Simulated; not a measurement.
# ZrH5: a trial structure relaxed, part 2 of 3

Where does this trial cell of ZrH5 go when cell and atoms are let free?

DFT PBE, scalar-relativistic, plane waves, PAW. The steps go on from the part before.

**3. Coarse relaxation**

The input, input.yaml:

```yaml
crystal:
  lattice:
    - [0.0, 3.06000265, 3.06000265]
    - [3.06000265, 0.0, 3.06000265]
    - [3.06000265, 3.06000265, 0.0]
  atoms:
    - { symbol: Zr, position: [0.5, 0.5, 0.5] }
    - { symbol: H, position: [0.75, 0.75, 0.75] }
    - { symbol: H, position: [0.85710637, 0.85710637, 0.85710637] }
    - { symbol: H, position: [0.85710637, 0.85710637, 0.42868089] }
    - { symbol: H, position: [0.85710637, 0.42868089, 0.85710637] }
    - { symbol: H, position: [0.42868089, 0.85710637, 0.85710637] }
basis:
  ecutwfc: 420
kpoints:
  mp_grid: { grid: [6, 6, 6] }
hamiltonian:
  xc: pbe
scf:
  occupations: { method: gaussian, width: 0.1 }
  lower_state_search: "off"
output:
  forces: true
  stress: true
  eigenvalues: true
relax:
  adjacent_minimum: "off"
  f_tol: 0.04
  max_steps: 70
  cell: { stress_tol: 0.4 }
```

Started as:

```console
> dft run input.yaml --threads 1 --pin off --max-ram 2048MiB --backend cpu --events-out ev --progress --plain --runs-dir out
```

Output:

```text
Warning: RAYON_NUM_THREADS=1 ignored (pool sized by the plan → 1); use --threads N
Engine: dft, x86_64-unknown-linux-gnu
Pseudopotentials: kind: paw
Pseudopotential: Zr, paw, valence charge 12, recommended cutoff 420 eV (normal), Zr.paw
Pseudopotential: H, paw, valence charge 1, recommended cutoff 420 eV (normal), H.paw
Functional definition: PBE
  parameter kappa = 0.804
  parameter beta = 0.06672455060314922
  exchange = pbe_x(kappa = kappa, mu = beta*pi^2/3)
  correlation = pbe_c(beta = beta)
Crystal: 6 atoms, lattice volume = 57.305 Å³
Basis set: ecut = 420 eV, 1139 PW (Γ), exchange–correlation on 60×60×60 points (8 copies of the dense FFT grid, shifted against one another)
Bands: 15, of which v1, the nominal top of the filled ones, is band 9 counted from 1 (8 counted from 0)
Symmetry: 24 space group operations
Space group: F-43m (ITA 216), of the structure as read, at distance tolerance 3.9e-5 Å
k-points: 16 of 216 (time reversal used)
Non-local potential: Zr, projectors of the file, l = 0: 3, l = 1: 2, l = 2: 2, l = 3: 2
Non-local potential: H, projectors of the file, l = 0: 2, l = 1: 1
PAW form: soft (Blöchl's): semilocal exchange-correlation on the pseudo side does not see the compensation charge
PAW one-centre angular grid: Zr, 590 points (default); XC on 64 Gauss nodes
PAW one-centre angular grid: H, 110 points (default); XC on 64 Gauss nodes
Initial density: superposition of atomic densities (neutral atoms: chi_scale 0, normalization atom), corrected by the library's trained network
Initial wavefunctions: pseudopotential atomic-orbital guess
Functional: x = pbe(κ = 0.804, μ = 0.2195149727645171), c = pbe(β = 0.06672455060314922)
SCF iter   1: F=—  HF=-4259.357626 eV  |F-HF|=—  |Δ(HF+E_count)|=         —  Δρ=7.14e-3  dr2=4.93e-2  ethr=1.77e-3  ⟨swp⟩=4.8  Hψ=1119  notcnv=0
preconditioner: auto → Kerker (q_TF=auto, 2.228 Å⁻¹)  [metal: Δε(μ)=0.092 eV  Ē_g=6.894 eV  σ=0.100 eV  W_gap=0.43  n_scr=14 (ndim 8)  ℏωp=14.7 eV  f_vac=0.000  D(μ)=2.87/eV (n_scr^D=26)]
SCF iter   2: F=—  HF=-4259.350763 eV  |F-HF|=—  |Δ(HF+E_count)|=   6.86e-3  Δρ=3.60e-3  dr2=1.15e-2  ethr=2.90e-4  ⟨swp⟩=1.1  Hψ=369  notcnv=0
SCF iter   3: F=—  HF=-4259.350809 eV  |F-HF|=—  |Δ(HF+E_count)|=   4.58e-5  Δρ=1.24e-3  dr2=1.63e-3  ethr=6.74e-5  ⟨swp⟩=2.5  Hψ=293  notcnv=0
SCF iter   4: F=—  HF=-4259.351131 eV  |F-HF|=—  |Δ(HF+E_count)|=   3.22e-4  Δρ=3.16e-4  dr2=7.06e-5  ethr=9.58e-6  ⟨swp⟩=2.0  Hψ=282  notcnv=0
SCF iter   5: F=—  HF=-4259.351157 eV  |F-HF|=—  |Δ(HF+E_count)|=   2.60e-5  Δρ=4.53e-5  dr2=8.69e-7  ethr=4.15e-7  ⟨swp⟩=2.1  Hψ=277  notcnv=0
SCF iter   6: F=-4259.351158 eV  HF=-4259.351158 eV  |F-HF|=6.13e-8  |Δ(HF+E_count)|=   6.82e-7  Δρ=1.11e-5  dr2=8.85e-8  ethr=5.88e-10  ⟨swp⟩=7.8  Hψ=1129  notcnv=0
SCF 1 converged in 6 iterations: F = -4259.351158 eV  dr2 = 8.85e-8
relax step   1: F+E_penalty+E_count = -4259.35115762 eV  Δ(F+E_penalty+E_count) = +0.000e0 eV  max|allowed force component| = 6.327e-1 eV/Å  Δτ_max = 0.0000 Å  P = -16.859 GPa  Ω = 57.305 Å³  (6 SCF iters, dr2 threshold 1.00e-7 eV, accepted)
Crystal: 6 atoms, lattice volume = 49.363 Å³
Basis set: ecut = 420 eV, 941 PW (Γ), exchange–correlation on 60×60×60 points (8 copies of the dense FFT grid, shifted against one another)
Initial density: handed on by an earlier stage of this run
Initial wavefunctions: those handed on with the density
iter 1 solved again at ethr=3.78e-4 eV; its pass at ethr=3.10e-3 eV (dr2=6.42e-2 eV) is discarded
SCF iter   1: F=—  HF=-4260.598958 eV  |F-HF|=—  |Δ(HF+E_count)|=         —  Δρ=1.23e-2  dr2=6.45e-2  ethr=3.78e-4  ⟨swp⟩=1.0  Hψ=1463  notcnv=0
preconditioner: auto → none  [insulator: Δε(μ)=0.114 eV  Ē_g=7.691 eV  σ=0.100 eV  W_gap=0.52  n_scr=14 (ndim 8)  ℏωp=15.9 eV  f_vac=0.000  D(μ)=2.13/eV (n_scr^D=14)  ε∞_Penn≈5.2]
SCF iter   2: F=—  HF=-4260.587220 eV  |F-HF|=—  |Δ(HF+E_count)|=   1.17e-2  Δρ=5.74e-3  dr2=1.30e-2  ethr=3.78e-4  ⟨swp⟩=1.0  Hψ=240  notcnv=0
SCF iter   3: F=—  HF=-4260.584838 eV  |F-HF|=—  |Δ(HF+E_count)|=   2.38e-3  Δρ=5.66e-4  dr2=1.03e-4  ethr=7.64e-5  ⟨swp⟩=1.4  Hψ=270  notcnv=0
SCF iter   4: F=—  HF=-4260.584850 eV  |F-HF|=—  |Δ(HF+E_count)|=   1.19e-5  Δρ=8.95e-5  dr2=2.02e-6  ethr=6.07e-7  ⟨swp⟩=2.7  Hψ=386  notcnv=0
iter 5 did not close the SCF: its close was put off for the readings that it lacked (scf_convergence_deferred on its scf_iter line)
SCF iter   5: F=-4260.584853 eV  HF=-4260.584853 eV  |F-HF|=3.23e-8  |Δ(HF+E_count)|=   2.52e-6  Δρ=1.25e-5  dr2=4.88e-8  ethr=1.19e-8  ⟨swp⟩=2.0  Hψ=311  notcnv=0
SCF iter   6: F=-4260.584853 eV  HF=-4260.584853 eV  |F-HF|=4.45e-9  |Δ(HF+E_count)|=   5.26e-8  Δρ=3.55e-6  dr2=6.02e-9  ethr=2.87e-10  ⟨swp⟩=2.0  Hψ=727  notcnv=0
SCF 2 converged in 6 iterations: F = -4260.584853 eV  dr2 = 6.02e-9
relax step   2: F+E_penalty+E_count = -4260.58485290 eV  Δ(F+E_penalty+E_count) = -1.234e0 eV  max|allowed force component| = 2.956e-1 eV/Å  Δτ_max = 0.1218 Å  P = -16.753 GPa  Ω = 49.363 Å³  energy of the carried Pulay correction = +7.514e-3 eV  (6 SCF iters, dr2 threshold 6.00e-7 eV, accepted)
Crystal: 6 atoms, lattice volume = 42.159 Å³
Basis set: ecut = 420 eV, 869 PW (Γ), exchange–correlation on 60×60×60 points (8 copies of the dense FFT grid, shifted against one another)
iter 1 solved again at ethr=3.11e-4 eV; its pass at ethr=3.10e-3 eV (dr2=5.29e-2 eV) is discarded
SCF iter   1: F=—  HF=-4261.362397 eV  |F-HF|=—  |Δ(HF+E_count)|=         —  Δρ=1.16e-2  dr2=5.30e-2  ethr=3.11e-4  ⟨swp⟩=1.0  Hψ=1482  notcnv=0
preconditioner: auto → none  [insulator: Δε(μ)=0.187 eV  Ē_g=8.680 eV  σ=0.100 eV  W_gap=0.70  n_scr=14 (ndim 8)  ℏωp=17.2 eV  f_vac=0.000  D(μ)=1.75/eV (n_scr^D=14)  ε∞_Penn≈4.9]
SCF iter   2: F=—  HF=-4261.352760 eV  |F-HF|=—  |Δ(HF+E_count)|=   9.64e-3  Δρ=5.58e-3  dr2=1.12e-2  ethr=3.11e-4  ⟨swp⟩=1.0  Hψ=240  notcnv=0
SCF iter   3: F=—  HF=-4261.350620 eV  |F-HF|=—  |Δ(HF+E_count)|=   2.14e-3  Δρ=4.56e-4  dr2=5.23e-5  ethr=6.56e-5  ⟨swp⟩=1.7  Hψ=287  notcnv=0
SCF iter   4: F=—  HF=-4261.350635 eV  |F-HF|=—  |Δ(HF+E_count)|=   1.52e-5  Δρ=4.02e-5  dr2=2.50e-7  ethr=3.07e-7  ⟨swp⟩=2.2  Hψ=364  notcnv=0
iter 5 did not close the SCF: its close was put off for the readings that it lacked (scf_convergence_deferred on its scf_iter line)
SCF iter   5: F=-4261.350635 eV  HF=-4261.350635 eV  |F-HF|=2.09e-8  |Δ(HF+E_count)|=   2.87e-7  Δρ=1.11e-5  dr2=9.71e-9  ethr=1.47e-9  ⟨swp⟩=2.1  Hψ=321  notcnv=0
SCF iter   6: F=-4261.350635 eV  HF=-4261.350635 eV  |F-HF|=5.42e-10  |Δ(HF+E_count)|=   2.26e-8  Δρ=1.18e-6  dr2=8.94e-10  ethr=5.71e-11  ⟨swp⟩=1.9  Hψ=639  notcnv=0
SCF 3 converged in 6 iterations: F = -4261.350635 eV  dr2 = 8.94e-10
relax step   3: F+E_penalty+E_count = -4261.35063519 eV  Δ(F+E_penalty+E_count) = -7.658e-1 eV  max|allowed force component| = 1.917e-1 eV/Å  Δτ_max = 0.0745 Å  P = -10.641 GPa  Ω = 42.159 Å³  energy of the carried Pulay correction = +1.537e-2 eV  (6 SCF iters, dr2 threshold 6.00e-7 eV, accepted)
Crystal: 6 atoms, lattice volume = 35.690 Å³
Basis set: ecut = 420 eV, 725 PW (Γ), exchange–correlation on 60×60×60 points (8 copies of the dense FFT grid, shifted against one another)
iter 1 solved again at ethr=3.38e-4 eV; its pass at ethr=3.10e-3 eV (dr2=5.75e-2 eV) is discarded
SCF iter   1: F=—  HF=-4261.615183 eV  |F-HF|=—  |Δ(HF+E_count)|=         —  Δρ=1.35e-2  dr2=5.75e-2  ethr=3.38e-4  ⟨swp⟩=1.0  Hψ=1512  notcnv=0
preconditioner: auto → Kerker (q_TF=auto, 2.411 Å⁻¹)  [metal: Δε(μ)=0.099 eV  Ē_g=9.792 eV  σ=0.100 eV  W_gap=0.42  n_scr=14 (ndim 8)  ℏωp=18.6 eV  f_vac=0.000  D(μ)=1.16/eV (n_scr^D=14)]
SCF iter   2: F=—  HF=-4261.604198 eV  |F-HF|=—  |Δ(HF+E_count)|=   1.10e-2  Δρ=6.40e-3  dr2=1.29e-2  ethr=3.38e-4  ⟨swp⟩=1.0  Hψ=240  notcnv=0
SCF iter   3: F=—  HF=-4261.601588 eV  |F-HF|=—  |Δ(HF+E_count)|=   2.61e-3  Δρ=1.05e-3  dr2=5.25e-4  ethr=7.59e-5  ⟨swp⟩=1.6  Hψ=270  notcnv=0
SCF iter   4: F=—  HF=-4261.601486 eV  |F-HF|=—  |Δ(HF+E_count)|=   1.02e-4  Δρ=2.42e-4  dr2=2.62e-5  ethr=3.09e-6  ⟨swp⟩=2.5  Hψ=377  notcnv=0
SCF iter   5: F=—  HF=-4261.601486 eV  |F-HF|=—  |Δ(HF+E_count)|=   1.87e-8  Δρ=7.57e-5  dr2=2.06e-6  ethr=1.54e-7  ⟨swp⟩=2.0  Hψ=369  notcnv=0
SCF iter   6: F=-4261.601486 eV  HF=-4261.601486 eV  |F-HF|=2.76e-8  |Δ(HF+E_count)|=   1.24e-7  Δρ=1.76e-5  dr2=6.90e-8  ethr=3.53e-9  ⟨swp⟩=5.0  Hψ=1049  notcnv=0
SCF 4 converged in 6 iterations: F = -4261.601486 eV  dr2 = 6.90e-8
relax step   4: F+E_penalty+E_count = -4261.60148643 eV  Δ(F+E_penalty+E_count) = -2.509e-1 eV  max|allowed force component| = 6.091e-2 eV/Å  Δτ_max = 0.0766 Å  P = +3.680 GPa  Ω = 35.690 Å³  energy of the carried Pulay correction = +2.347e-2 eV  (6 SCF iters, dr2 threshold 6.00e-7 eV, accepted)
Crystal: 6 atoms, lattice volume = 36.835 Å³
iter 1 solved again at ethr=4.06e-5 eV; its pass at ethr=3.10e-3 eV (dr2=6.90e-3 eV) is discarded
SCF iter   1: F=—  HF=-4261.613587 eV  |F-HF|=—  |Δ(HF+E_count)|=         —  Δρ=4.01e-3  dr2=6.99e-3  ethr=4.06e-5  ⟨swp⟩=1.0  Hψ=1332  notcnv=0
preconditioner: auto → Kerker (q_TF=auto, 2.398 Å⁻¹)  [metal: Δε(μ)=0.038 eV  Ē_g=9.412 eV  σ=0.100 eV  W_gap=0.21  n_scr=14 (ndim 8)  ℏωp=18.4 eV  f_vac=0.000  D(μ)=1.06/eV (n_scr^D=8)]
SCF iter   2: F=—  HF=-4261.611990 eV  |F-HF|=—  |Δ(HF+E_count)|=   1.60e-3  Δρ=1.90e-3  dr2=1.64e-3  ethr=4.06e-5  ⟨swp⟩=1.0  Hψ=240  notcnv=0
preconditioner: auto → none  [insulator: Δε(μ)=0.135 eV  Ē_g=9.427 eV  σ=0.100 eV  W_gap=0.56  n_scr=14 (ndim 8)  ℏωp=18.4 eV  f_vac=0.000  D(μ)=1.08/eV (n_scr^D=8)  ε∞_Penn≈4.8]
SCF iter   3: F=—  HF=-4261.611496 eV  |F-HF|=—  |Δ(HF+E_count)|=   4.94e-4  Δρ=4.45e-4  dr2=1.07e-4  ethr=9.66e-6  ⟨swp⟩=2.2  Hψ=292  notcnv=0
SCF iter   4: F=—  HF=-4261.611463 eV  |F-HF|=—  |Δ(HF+E_count)|=   3.30e-5  Δρ=1.04e-4  dr2=1.83e-6  ethr=6.30e-7  ⟨swp⟩=2.8  Hψ=347  notcnv=0
iter 5 did not close the SCF: its close was put off for the readings that it lacked (scf_convergence_deferred on its scf_iter line)
SCF iter   5: F=-4261.611464 eV  HF=-4261.611464 eV  |F-HF|=4.43e-9  |Δ(HF+E_count)|=   7.13e-7  Δρ=7.73e-6  dr2=1.39e-8  ethr=1.07e-8  ⟨swp⟩=2.1  Hψ=344  notcnv=0
SCF iter   6: F=-4261.611464 eV  HF=-4261.611464 eV  |F-HF|=1.11e-10  |Δ(HF+E_count)|=   1.97e-9  Δρ=1.41e-6  dr2=4.07e-10  ethr=8.18e-11  ⟨swp⟩=1.4  Hψ=683  notcnv=0
SCF 5 converged in 6 iterations: F = -4261.611464 eV  dr2 = 4.07e-10
relax step   5: F+E_penalty+E_count = -4261.61146385 eV  Δ(F+E_penalty+E_count) = -9.977e-3 eV  max|allowed force component| = 3.191e-2 eV/Å  Δτ_max = 0.0130 Å  P = -0.649 GPa  Ω = 36.835 Å³  energy of the carried Pulay correction = +2.195e-2 eV  (6 SCF iters, dr2 threshold 6.00e-7 eV, accepted)
Crystal: 6 atoms, lattice volume = 36.688 Å³
iter 1 solved again at ethr=1.88e-6 eV; its pass at ethr=3.10e-3 eV (dr2=3.20e-4 eV) is discarded
SCF iter   1: F=—  HF=-4261.612666 eV  |F-HF|=—  |Δ(HF+E_count)|=         —  Δρ=8.95e-4  dr2=3.20e-4  ethr=1.88e-6  ⟨swp⟩=1.0  Hψ=1177  notcnv=0
preconditioner: auto → none  [insulator: Δε(μ)=0.122 eV  Ē_g=9.483 eV  σ=0.100 eV  W_gap=0.52  n_scr=14 (ndim 8)  ℏωp=18.4 eV  f_vac=0.000  D(μ)=1.13/eV (n_scr^D=8)  ε∞_Penn≈4.8]
SCF iter   2: F=—  HF=-4261.612577 eV  |F-HF|=—  |Δ(HF+E_count)|=   8.91e-5  Δρ=3.72e-4  dr2=4.48e-5  ethr=1.88e-6  ⟨swp⟩=1.2  Hψ=247  notcnv=0
SCF iter   3: F=—  HF=-4261.612566 eV  |F-HF|=—  |Δ(HF+E_count)|=   1.03e-5  Δρ=5.82e-5  dr2=7.90e-7  ethr=2.64e-7  ⟨swp⟩=2.2  Hψ=294  notcnv=0
iter 4 did not close the SCF: its close was put off for the readings that it lacked (scf_convergence_deferred on its scf_iter line)
SCF iter   4: F=-4261.612566 eV  HF=-4261.612566 eV  |F-HF|=4.15e-9  |Δ(HF+E_count)|=   1.72e-8  Δρ=4.94e-6  dr2=9.07e-9  ethr=4.65e-9  ⟨swp⟩=2.0  Hψ=303  notcnv=0
iter 5 did not close the SCF: its close was put off for the readings that it lacked (scf_convergence_deferred on its scf_iter line)
SCF iter   5: F=-4261.612566 eV  HF=-4261.612566 eV  |F-HF|=2.48e-10  |Δ(HF+E_count)|=  1.44e-10  Δρ=1.09e-6  dr2=1.52e-10  ethr=5.34e-11  ⟨swp⟩=2.5  Hψ=362  notcnv=0
SCF iter   6: F=-4261.612566 eV  HF=-4261.612566 eV  |F-HF|=2.73e-12  |Δ(HF+E_count)|=  2.75e-10  Δρ=1.08e-7  dr2=2.41e-12  ethr=1.00e-12  ⟨swp⟩=1.1  Hψ=626  notcnv=0
SCF 6 converged in 6 iterations: F = -4261.612566 eV  dr2 = 2.41e-12
relax step   6: F+E_penalty+E_count = -4261.61256649 eV  Δ(F+E_penalty+E_count) = -1.103e-3 eV  max|allowed force component| = 2.001e-6 eV/Å  Δτ_max = 0.0064 Å  P = +0.004 GPa  Ω = 36.688 Å³  energy of the carried Pulay correction = +2.215e-2 eV  (6 SCF iters, dr2 threshold 6.00e-7 eV, accepted)
Basis set: ecut = 420 eV, 725 PW (Γ), exchange–correlation on 50×50×50 points (8 copies of the dense FFT grid, shifted against one another)
Initial wavefunctions: pseudopotential atomic-orbital guess (no wavefunctions were taken with the density)
iter 1 solved again at ethr=1.87e-7 eV; its pass at ethr=3.10e-3 eV (dr2=3.18e-5 eV) is discarded
SCF iter   1: F=—  HF=-4261.603001 eV  |F-HF|=—  |Δ(HF+E_count)|=         —  Δρ=7.81e-4  dr2=2.22e-5  ethr=1.87e-7  ⟨swp⟩=2.8  Hψ=1695  notcnv=0
preconditioner: auto → none  [insulator: Δε(μ)=0.125 eV  Ē_g=9.478 eV  σ=0.100 eV  W_gap=0.53  n_scr=14 (ndim 8)  ℏωp=18.4 eV  f_vac=0.000  D(μ)=1.13/eV (n_scr^D=8)  ε∞_Penn≈4.8]
SCF iter   2: F=—  HF=-4261.603110 eV  |F-HF|=—  |Δ(HF+E_count)|=   1.09e-4  Δρ=3.95e-4  dr2=5.36e-6  ethr=1.31e-7  ⟨swp⟩=2.5  Hψ=305  notcnv=0
SCF iter   3: F=—  HF=-4261.603148 eV  |F-HF|=—  |Δ(HF+E_count)|=   3.77e-5  Δρ=9.35e-6  dr2=6.91e-9  ethr=3.15e-8  ⟨swp⟩=2.0  Hψ=313  notcnv=0
SCF iter   4: F=—  HF=-4261.603149 eV  |F-HF|=—  |Δ(HF+E_count)|=   1.21e-6  Δρ=1.16e-6  dr2=2.63e-10  ethr=4.07e-11  ⟨swp⟩=2.1  Hψ=324  notcnv=0
iter 5 did not close the SCF: its close was put off for the readings that it lacked (scf_convergence_deferred on its scf_iter line)
SCF iter   5: F=-4261.603149 eV  HF=-4261.603149 eV  |F-HF|=3.64e-12  |Δ(HF+E_count)|=  1.00e-10  Δρ=1.09e-7  dr2=3.57e-12  ethr=1.55e-12  ⟨swp⟩=2.3  Hψ=362  notcnv=0
SCF iter   6: F=-4261.603149 eV  HF=-4261.603149 eV  |F-HF|=9.09e-13  |Δ(HF+E_count)|=  9.09e-13  Δρ=1.46e-8  dr2=2.69e-14  ethr=1.00e-12  ⟨swp⟩=1.1  Hψ=545  notcnv=0
SCF 7 converged in 6 iterations: F = -4261.603149 eV  dr2 = 2.69e-14
relax step   7: F+E_penalty+E_count = -4261.60314917 eV  Δ(F+E_penalty+E_count) = +9.417e-3 eV  max|allowed force component| = 1.935e-3 eV/Å  Δτ_max = 0.0000 Å  P = -0.193 GPa  Ω = 36.688 Å³  stress off target by 1.93e-1 GPa  SCF on the basis re-selected at this cell (its energy is not comparable with the rows above)  (6 SCF iters)
basis re-selected at this cell: Δ(F+E_penalty+E_count) = +9.417e-3 eV, ΔP = -0.197 GPa vs the last step (what re-selecting the basis moved, of the pressure what is left beyond the Pulay correction that the steps carried, after the strain that the cell walked since its last selection, with what the two solves' SCF thresholds leave and, on support functions, any second-order correction that the steps lacked; it is no measure of the basis error at this ecutwfc). The dense FFT grid was sized anew with the basis: this SCF ran on 25×25×25 points, the steps before it on 30×30×30, so part of this shift can come from that change (see relax.cell in the input reference). This SCF's stress stands 1.93e-1 GPa from its target on what of the cell is left free (relax.cell.stress_tol is 4.00e-1 GPa) and its largest allowed force component is 1.94e-3 eV/Å (relax.f_tol is 4.00e-2 eV/Å): within both
SCF converged after 6 iterations
Free energy (F): -4261.603149 eV
Harris-Foulkes:  -4261.603149 eV  (|F-HF|=9.09e-13)
Internal energy: -4261.597501 eV  (E = F + TS)
E sigma→0 (E₀):  -4261.600325 eV
Entropy (-TS):   -0.005648 eV (-0.941 meV/atom)
Fermi energy:    10.821280 eV
--- Per-component energies (eV) ---
  E_band       = -131.797700
  E_kinetic    = 402.393124
  E_local      = -729.843180  (includes V_loc(G=0)·N_el)
  E_nonlocal   = 85.350193
  E_hartree    = 222.201953
  E_xc         = -208.339448
  E_vxc        = -251.658360  (∫ρ·V_xc dr)
  E_paw        = -2955.749732  (= ΣΔE_a)
  E_vpaw       = -82.437839  (= ΣTr[D̂ρ^β])
  E_aug_tail   = -0.005542  (compensation charges beyond the density's cutoff)
  E_ewald      = -1077.604869
  E_smearing   = -0.005648  (= −TS)
  E_closure    = -0.000000  (closes the sum)
  Σ components = -4261.603149   (vs F -4261.603149, Δ=0.00e0)
--- Forces (eV/Å), atoms counted from 1 ---
  atom   1  Zr     0.00000000    -0.00000000    -0.00000000
  atom   2  H     -0.00000000     0.00000000     0.00000000
  atom   3  H     -0.00193523    -0.00193523    -0.00193523
  atom   4  H      0.00193523     0.00193523    -0.00193523
  atom   5  H      0.00193523    -0.00193523     0.00193523
  atom   6  H     -0.00193523     0.00193523     0.00193523
  max |Σ_I F_I| component: 1.60e-16 eV/Å
--- Stress (GPa, compression-positive) ---
       -0.193401      -0.000000      -0.000000
       -0.000000      -0.193401       0.000000
       -0.000000      -0.000000      -0.193401
  P = ⅓ Tr σ = -0.1934 GPa (-1.934 kbar)
--- Band table (eV; the first three rows and the last of 16) ---
  k-point 0: bands = ["-38.9401", "-16.8610", "-16.8610", "-16.8610", "-2.3596", "8.0967", "8.0967", "8.0967", "10.7879", "11.5510", "11.5510", "13.3009", "13.3009", "13.3009", "17.9507"]
  k-point 1: bands = ["-38.9340", "-16.9428", "-16.8698", "-16.8698", "-1.9392", "6.5259", "7.9760", "7.9760", "11.1276", "11.1276", "11.9172", "13.5394", "14.6956", "14.6956", "18.7930"]
  k-point 2: bands = ["-38.9216", "-17.1011", "-16.8872", "-16.8872", "-0.9503", "4.6715", "7.5191", "7.5191", "11.7255", "11.7946", "11.7946", "15.0365", "16.0145", "16.0145", "18.3410"]
  k-point 15: bands = ["-38.9073", "-17.1138", "-17.0051", "-16.9681", "0.4563", "2.5258", "7.6304", "8.3822", "10.2805", "13.1872", "13.6465", "13.6611", "15.2731", "18.0403", "18.7667"]
--- Relaxed structure (6 steps of the walk, 6 accepted, 1 SCFs on fresh bases) ---
  F+E_penalty+E_count = -4261.60314917 eV   max|allowed force component| = 1.935e-3 eV/Å   (the final SCF, on the basis selected at the relaxed cell)
  cell:  # Å, volume = 36.6883 Å³
    - [3.377364660951354e-33, 2.637338353535454, 2.637338353535454]
    - [2.637338353535454, -4.750587662130133e-33, 2.637338353535454]
    - [2.637338353535454, 2.637338353535454, 5.868136998613999e-34]
  atoms:
    - { symbol: Zr, position: [0.5, 0.5, 0.5] }
    - { symbol: H, position: [0.75, 0.75, 0.75] }
    - { symbol: H, position: [0.8834701768305206, 0.8834701768305206, 0.8834701768305206] }
    - { symbol: H, position: [0.8834701768305206, 0.8834701768305206, 0.3495894695084383] }
    - { symbol: H, position: [0.8834701768305206, 0.3495894695084383, 0.8834701768305205] }
    - { symbol: H, position: [0.3495894695084383, 0.8834701768305206, 0.8834701768305205] }
```

Run time: 6.1 s. Hardware: 1 thread of Intel Xeon 6975P-C (Granite Rapids), shared host; peak memory 0.37 GiB.

Relaxation path:

```csv
step,energy from step 1 (eV/cell),largest force component (eV/Å),pressure (GPa),volume (Å³)
1,0.0000,0.6327,-16.86,57.31
2,-1.2337,0.2956,-16.75,49.36
3,-1.9995,0.1917,-10.64,42.16
4,-2.2503,0.0609,3.68,35.69
5,-2.2603,0.0319,-0.65,36.84
6,-2.2614,0.0000,0.00,36.69
7,-2.2520,0.0019,-0.19,36.69
```

Step 1 is the start. Step 7 repeats the geometry before it on a plane-wave basis chosen anew for that cell, so its energy need not be comparable with the rows above.

Lengths and angles in the start's conventional setting:

|  | before | after | change |
| --- | --- | --- | --- |
| a (Å) | 6.120 | 5.275 | -13.8 % |
| b (Å) | 6.120 | 5.275 | -13.8 % |
| c (Å) | 6.120 | 5.275 | -13.8 % |
| volume (Å³/atom) | 9.55 | 6.11 | -36.0 % |
| shortest distance (Å) | 1.135 | 1.219 | +7.4 % |
| space group (0.01 Å) | F-43m | F-43m | same |

The run keeps the 24 symmetry operations of the start, so it could not have lowered the symmetry.

**4. Spin check on a coarse mesh**

The input, input.yaml:

```yaml
crystal:
  lattice:
    - [0.0, 2.6373383535, 2.6373383535]
    - [2.6373383535, 0.0, 2.6373383535]
    - [2.6373383535, 2.6373383535, 0.0]
  atoms:
    - { symbol: Zr, position: [0.5, 0.5, 0.5], spin: 1.0 }
    - { symbol: H, position: [0.25, 0.25, 0.25] }
    - { symbol: H, position: [0.1165298232, 0.6504105305, 0.1165298232] }
    - { symbol: H, position: [0.1165298232, 0.1165298232, 0.1165298232] }
    - { symbol: H, position: [0.6504105305, 0.1165298232, 0.1165298232] }
    - { symbol: H, position: [0.1165298232, 0.1165298232, 0.6504105305] }
basis:
  ecutwfc: 420
kpoints:
  mp_grid: { grid: [6, 6, 6] }
hamiltonian:
  xc: pbe
scf:
  occupations: { method: gaussian, width: 0.1 }
  lower_state_search: "off"
output:
  forces: true
  stress: true
  eigenvalues: true
  populations: true
magnetization:
  spin_polarized: true
```

Started as:

```console
> dft run input.yaml --threads 1 --pin off --max-ram 2048MiB --backend cpu --events-out ev --progress --plain --runs-dir out
```

Output, cut to the lines that bear on the results:

```text
[...]
SCF converged after 15 iterations
Magnetization: 0.0000 μB (8.5000 up, 8.5000 down)
Absolute magnetization: 0.0000 μB (∫|ρ↑−ρ↓|, with the PAW one-centre terms)
Spin contamination: 0.0000 ħ² per cell (⟨S²⟩ above its minimum at these occupations)
[...]
  k-point 0 ↑: bands = ["-38.9401", "-16.8610", "-16.8610", "-16.8610", "-2.3596", "8.0967", "8.0967", "8.0967", "10.7879", "11.5510", "11.5510", "13.3009", "13.3009", "13.3009", "17.9507"]
[...]
--- Löwdin populations: 6 sites ---
  site symbol       q [e]    m [muB]
     0     Zr     11.5562    -0.0000
     1      H      0.8270     0.0000
     2      H      1.1238    -0.0000
     3      H      1.1238    -0.0000
     4      H      1.1238    -0.0000
     5      H      1.1238    -0.0000
  spilling = 0.007145 (of n_electrons = 17.000000)
```

It took 2.3 s on 1 thread of Intel Xeon 6975P-C (Granite Rapids), shared host; peak memory 0.34 GiB.

By site:

```
atom  Löwdin electrons
 Zr1             11.56
  H2              0.83
  H3              1.12
  H4              1.12
  H5              1.12
  H6              1.12
```

The same cell is solved with trial moments on Zr. The largest site moment that stays is 0.00 μB and the cell's total 0.00 μB. The workflow keeps spin only above 0.25 μB on a site, so the next run goes without spin.

(Part 2 of 3 ends here.)
